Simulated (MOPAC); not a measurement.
**CH8SiSn (SMILES [CH3][SnH2][SiH3]): PM6**

We compute a structure relaxation of CH8SiSn. 

The calculation is run with MOPAC 23.2.5.

7 further runs of the same task are left out: 1 that didn't finish, 6 set aside as unsound or not needed.

**1. The structure to begin with**

CH8SiSn has 11 atoms, charge 0, and is taken as a singlet. As SMILES, `[CH3][SnH2][SiH3]`. All atoms were displaced at random from a relaxed shape. The run starts from this shape.

Bond lengths: C1–Sn2 2.130 Å, Sn2–Si3 2.570 Å, C1–H4 1.085 Å, C1–H5 1.099 Å, C1–H6 1.100 Å, Sn2–H7 1.710 Å, Sn2–H8 1.704 Å, Si3–H9 1.473 Å, Si3–H10 1.495 Å, Si3–H11 1.481 Å. Some angles: C1–Sn2–Si3 110.2°, C1–Sn2–H7 109.4°, C1–Sn2–H8 109.7°, Si3–Sn2–H7 109.4°, Si3–Sn2–H8 110.4°, Sn2–C1–H4 109.6°, Sn2–C1–H5 110.8°, Sn2–C1–H6 110.3°, Sn2–Si3–H9 111.0°, Sn2–Si3–H10 110.9°.

**2. A geometry optimisation at PM6**

The input, input.mop:

```
PM6 DISP CYCLES=300 GNORM=0.01 GRADIENTS BONDS EF AUX(PRECISION=6) THREADS=1
CH8SiSn
[CH3][SnH2][SiH3]
C     -1.285625     1.387062    -0.366267
Sn    -0.123336    -0.322876    -0.879229
Si     1.335380    -1.037174     1.112989
H     -1.897698     1.678282    -1.213619
H     -1.957314     1.164754     0.474966
H     -0.629033     2.228223    -0.098938
H     -1.165436    -1.608713    -1.309257
H      0.851854     0.030361    -2.231768
H      0.504120    -1.362417     2.284822
H      2.154737    -2.240278     0.769933
H      2.272047     0.042435     1.502537
```

Run with:

```console
$ mopac input.mop
```

input.out:

```text
MOPAC v23.2.5
PM6 CALCULATION RESULTS
[...]
 *  GNORM      - EXIT WHEN GRADIENT NORM DROPS BELOW 0.010
[...]
           Empirical Formula: C H8 Sn Si  =    11 atoms
      MOLECULAR POINT GROUP   :   Cs
[...]
 CYCLE:     1 TIME:   0.008 TIME LEFT:  2.00D  GRAD.:    44.166 HEAT:  37.31754
[...]
 CYCLE:    47 TIME:   0.000 TIME LEFT:  2.00D  GRAD.:     0.009 HEAT:  35.36016
[...]
     SCF FIELD WAS ACHIEVED
[...]
                              SUM =         35.36016 KCAL/MOL = FINAL HEAT OF FORMATION
          TOTAL ENERGY            =       -376.72803 EV
          ELECTRONIC ENERGY       =      -1213.65495 EV
          CORE-CORE REPULSION     =        836.92692 EV
          COSMO AREA              =        142.75 SQUARE ANGSTROMS
          COSMO VOLUME            =        139.54 CUBIC ANGSTROMS
          GRADIENT NORM           =          0.00936          =       0.00282 PER ATOM
          IONIZATION POTENTIAL    =          9.261804 EV
          HOMO LUMO ENERGIES (EV) =         -9.262  0.050
          NO. OF FILLED LEVELS    =         10
          MOLECULAR WEIGHT        =        166.8497         POINT GROUP:  Cs
[...]
                             CARTESIAN COORDINATES
   1    C       -1.286811364     1.399327596    -0.342862690
   2   Sn       -0.122345890    -0.349983140    -0.919336696
   3   Si        1.355093571    -1.031023860     1.158614706
   4    H       -1.898110398     1.710681915    -1.181302716
   5    H       -1.926557184     1.155208563     0.496045297
   6    H       -0.622783060     2.207849576    -0.063439138
   7    H       -1.252148275    -1.546296347    -1.347586003
   8    H        0.804278351     0.124195421    -2.263848239
   9    H        0.476640125    -1.339618602     2.329437129
  10    H        2.156305087    -2.246335692     0.811077264
  11    H        2.284940066     0.086314131     1.511888704
           Empirical Formula: C H8 Sn Si  =    11 atoms
[...]
              NET ATOMIC CHARGES AND DIPOLE CONTRIBUTIONS
  ATOM NO.   TYPE          CHARGE      No. of ELECS.   s-Pop       p-Pop       d-Pop
    1          C          -0.698835        4.6988     1.10429     3.59455
    2         Sn           0.305483        3.6945     1.33108     2.36343
    3         Si          -0.037180        4.0372     1.30712     2.33607     0.39399
    4          H           0.160568        0.8394     0.83943
    5          H           0.161507        0.8385     0.83849
    6          H           0.161525        0.8385     0.83847
    7          H          -0.019196        1.0192     1.01920
    8          H          -0.019148        1.0191     1.01915
    9          H          -0.004293        1.0043     1.00429
   10          H          -0.006076        1.0061     1.00608
   11          H          -0.004356        1.0044     1.00436
 DIPOLE           X         Y         Z       TOTAL
 POINT-CHG.     0.377    -0.875    -0.751     1.214
 HYBRID        -0.295     0.479     0.211     0.601
 SUM            0.082    -0.396    -0.541     0.675
[...]
 * JOB ENDED NORMALLY *
[...]
```

Run time: 0.1 s. Hardware: 1 thread of Intel Xeon 6975P-C (Granite Rapids), shared host.

Step by step:

```
step  energy from the first frame kept (eV)  largest force (eV/Å)
   0                                 0.0000                1.2420
   2                                -0.0473                1.0099
   4                                -0.0701                0.2626
   6                                -0.0765                0.1579
   8                                -0.0806                0.1227
  10                                -0.0830                0.0991
  12                                -0.0840                0.0340
  14                                -0.0844                0.0147
  16                                -0.0845                0.0133
  18                                -0.0846                0.0127
  20                                -0.0846                0.0119
  22                                -0.0847                0.0104
  24                                -0.0848                0.0093
  26                                -0.0848                0.0089
  28                                -0.0848                0.0046
  30                                -0.0849                0.0036
  32                                -0.0849                0.0033
  34                                -0.0849                0.0011
  36                                -0.0849                0.0006
  38                                -0.0849                0.0005
  40                                -0.0849                0.0004
  42                                -0.0849                0.0003
  44                                -0.0849                0.0002
  46                                -0.0849                0.0003
```

After the run. Bond lengths: C1–Sn2 2.179 Å, Sn2–Si3 2.639 Å, C1–H4 1.083 Å, C1–H5 1.083 Å, C1–H6 1.083 Å, Sn2–H7 1.700 Å, Sn2–H8 1.700 Å, Si3–H9 1.496 Å, Si3–H10 1.497 Å, Si3–H11 1.496 Å. Some angles: C1–Sn2–Si3 107.3°, C1–Sn2–H7 106.0°, C1–Sn2–H8 106.1°, Si3–Sn2–H7 112.9°, Si3–Sn2–H8 112.9°, Sn2–C1–H4 109.1°, Sn2–C1–H5 109.9°, Sn2–C1–H6 109.9°, Sn2–Si3–H9 109.9°, Sn2–Si3–H10 109.1°.

**3. Outcome**

At PM6:

```
               quantity          value
total energy at the end   -13.84450 Eh
          dipole moment         0.68 D
            HOMO energy       -9.26 eV
            LUMO energy        0.05 eV
          HOMO–LUMO gap        9.31 eV
      heat of formation  35.4 kcal/mol
```

What this shows: At the final geometry: Bond lengths: C1–Sn2 2.179 Å, Sn2–Si3 2.639 Å, C1–H4 1.083 Å, C1–H5 1.083 Å, C1–H6 1.083 Å, Sn2–H7 1.700 Å, Sn2–H8 1.700 Å, Si3–H9 1.496 Å, Si3–H10 1.497 Å, Si3–H11 1.496 Å. Some angles: C1–Sn2–Si3 107.3°, C1–Sn2–H7 106.0°, C1–Sn2–H8 106.1°, Si3–Sn2–H7 112.9°, Si3–Sn2–H8 112.9°, Sn2–C1–H4 109.1°, Sn2–C1–H5 109.9°, Sn2–C1–H6 109.9°, Sn2–Si3–H9 109.9°, Sn2–Si3–H10 109.1°. The optimisation took 46 steps and changed the energy by -0.085 eV.
